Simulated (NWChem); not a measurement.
**triplet NBrO: levels of theory compared**

Wanted: a comparison of 6 runs (UHF/STO-3G, UHF/3-21G, UHF/def2-TZVP, U-r2SCAN/def2-TZVP, UM06-2X/def2-TZVP, UMP2/def2-TZVP) of triplet NBrO. 

Program for the calculation: NWChem 7.3.0.

14 further runs of the same task are left out: 2 that didn't finish, 12 set aside as unsound or not needed.

## (1) The molecule

NBrO has 3 atoms, charge 0, and is taken as a triplet. SMILES of the parent species: `O=NBr`. The shape is that of a PBE0-D4/def2-TZVP optimisation. That shape belongs to the parent species and isn't relaxed for this state.

Bond lengths: O1–N2 1.126 Å, N2–Br3 2.117 Å. Angles: O1–N2–Br3 114.9°.

## (2) A single-point energy at UHF/STO-3G (run 1)

Contents of run.py:

```python
from ase import Atoms
from ase.calculators.nwchem import NWChem

mol = Atoms(['O', 'N', 'Br'], positions=[
    [0.941780, -0.646800, 0.448530],
    [-0.044940, -0.636480, -0.092930],
    [-0.896840, 1.283280, -0.355590],
])

calc = NWChem(
    label='struct',
    theory='scf',
    memory='2200 mb',
    basis='STO-3G',
    basispar='spherical bse',
    scf={'nopen': '2', 'uhf': None, 'thresh': '1e-08', 'maxiter': '80'},
    task='energy',
)
mol.calc = calc

print(f"energy = {mol.get_potential_energy():.6f} eV")
```

On the command line:

```bash
$ export ASE_NWCHEM_COMMAND="nwchem PREFIX.nwi > PREFIX.nwo"
$ python run.py
```

The program printed:

```text
energy = -72712.486494 eV
```

The calculator wrote struct.nwi:

```
title "struct"

permanent_dir struct

scratch_dir struct

start struct

geometry units angstrom nocenter noautosym noautoz
  O  9.4177999999999995e-01 -6.4680000000000004e-01 4.4852999999999998e-01
  N  -4.4940000000000001e-02 -6.3648000000000005e-01 -9.2929999999999999e-02
  Br -8.9683999999999997e-01 1.2832800000000000e+00 -3.5559000000000002e-01
end

memory 2200 mb

basis spherical bse noprint
   * library STO-3G
end

scf
  nopen 2
  uhf
  thresh 1e-08
  maxiter 80
end

task scf energy
```

struct.nwo (excerpt; [...] marks lines left out):

```text
[...]
      One electron energy =  -4017.270447506130
[... 1 line left out ...]
 Nuclear repulsion energy =    140.795795718556
[... 40 lines left out ...]
          Final beta eigenvalues
[... 149 lines left out ...]
                     UHF Final Beta Molecular Orbital Analysis
[...]
```

Wall time 2.7 s (1 thread of Intel Xeon 6975P-C (Granite Rapids), shared host); peak memory 0.1 GiB.

## (3) A single-point energy at UHF/3-21G (run 2)

Contents of brno.xyz:

```xyz
3
BrNO
O      0.941780    -0.646800     0.448530
N     -0.044940    -0.636480    -0.092930
Br    -0.896840     1.283280    -0.355590
```

Contents of brno.nw:

```
start brno
title "BrNO"
memory stack 880 mb heap 220 mb global 1100 mb

geometry units angstroms noautosym nocenter noautoz
  load brno.xyz
end

basis spherical bse
  O library 3-21G
  N library 3-21G
  Br library 3-21G
end

scf
  nopen 2
  uhf
  thresh 1e-08
  maxiter 80
  print low
end

task scf energy
```

On the command line:

```bash
$ nwchem brno.nw > brno.out
```

The program printed:

```text
[...]
  functions       =    40
[...]
  wavefunction    = UHF
[...]
         Total SCF energy =  -2688.497372650279
      One electron energy =  -4025.925677219780
      Two electron energy =   1196.632508850945
 Nuclear repulsion energy =    140.795795718556
                       Sz =      1.0000
                 Sz(Sz+1) =      2.0000
                      S^2 =      2.0810
[...]
```

Wall time 2.9 s (1 thread of Intel Xeon 6975P-C (Granite Rapids), shared host); peak memory 0.1 GiB.

Runs 3 to 5 aren't shown in full; the table further down has their settings and results.

## (4) The energy at UMP2/def2-TZVP (run 6)

Contents of brno.nw:

```
start brno
memory 2200 mb

geometry noautosym nocenter noautoz
   O      0.941780    -0.646800     0.448530
   N     -0.044940    -0.636480    -0.092930
   Br    -0.896840     1.283280    -0.355590
end

basis "ao basis" spherical bse
   * library def2-TZVP
end

scf
   nopen 2
   uhf
   thresh 1e-08
   maxiter 80
end

mp2
   freeze core 11
   tight
end

task mp2
```

On the command line:

```bash
$ nwchem brno.nw > brno.out
```

The program printed:

```text
[...]
  functions       =   110
[...]
  wavefunction    = UHF
[...]
         Total SCF energy =  -2701.663693213461
      One electron energy =  -4039.368106969256
      Two electron energy =   1196.908618037239
 Nuclear repulsion energy =    140.795795718556
                       Sz =      1.0000
                 Sz(Sz+1) =      2.0000
                      S^2 =      2.1036
[...]
          Total MP2 energy         -2702.312737575058
[...]
```

Run time: 78 s. Hardware: 1 thread of Intel Xeon 6975P-C (Granite Rapids), shared host; peak memory 0.39 GiB.

## (5) The series

| run | level | iteration cap | module | energy (Eh) | ⟨S²⟩ | wall time |
| --- | --- | --- | --- | --- | --- | --- |
| 1 | UHF/STO-3G | 80 | scf | -2672.134614 | 2.096 | 2.7 s |
| 2 | UHF/3-21G | 80 | scf | -2688.497373 | 2.081 | 2.9 s |
| 3 | UHF/def2-TZVP | 80 | scf | -2701.663693 | 2.104 | 70 s |
| 4 | U-r2SCAN/def2-TZVP | 100 | dft | -2703.969262 | 2.012 | 1.8 min |
| 5 | UM06-2X/def2-TZVP | 100 | dft | -2704.027210 | 2.014 | 38 s |
| 6 | UMP2/def2-TZVP | 80 | mp2 | -2702.312738 | 2.104 | 78 s |

## (6) Summary of results

| quantity | value |
| --- | --- |
| run 6: total energy | -2702.31274 Eh |
| run 6: HOMO energy (Hartree–Fock orbitals) (highest over α and β) | -11.17 eV |
| run 6: LUMO energy (Hartree–Fock orbitals) (lowest over α and β) | -0.66 eV |
| run 6: correlation energy (11 core orbitals frozen) | -649.0 mEh |
| run 6: ⟨S²⟩ of the reference determinant | 2.104 |

What this shows: Over runs 1, 3, 5 the dipole moment (its size) runs from 0.02 D (UM06-2X/def2-TZVP) to 0.33 D (UHF/STO-3G). The two ends differ in method and basis. Totals of different functionals can't be ranked against each other. In run 1 the basis is minimal, so the values are rough. Spin contamination of the reference: run 3 ⟨S²⟩ = 2.10, run 6 ⟨S²⟩ = 2.10. All runs together took 5 min, the longest 1.8 min.
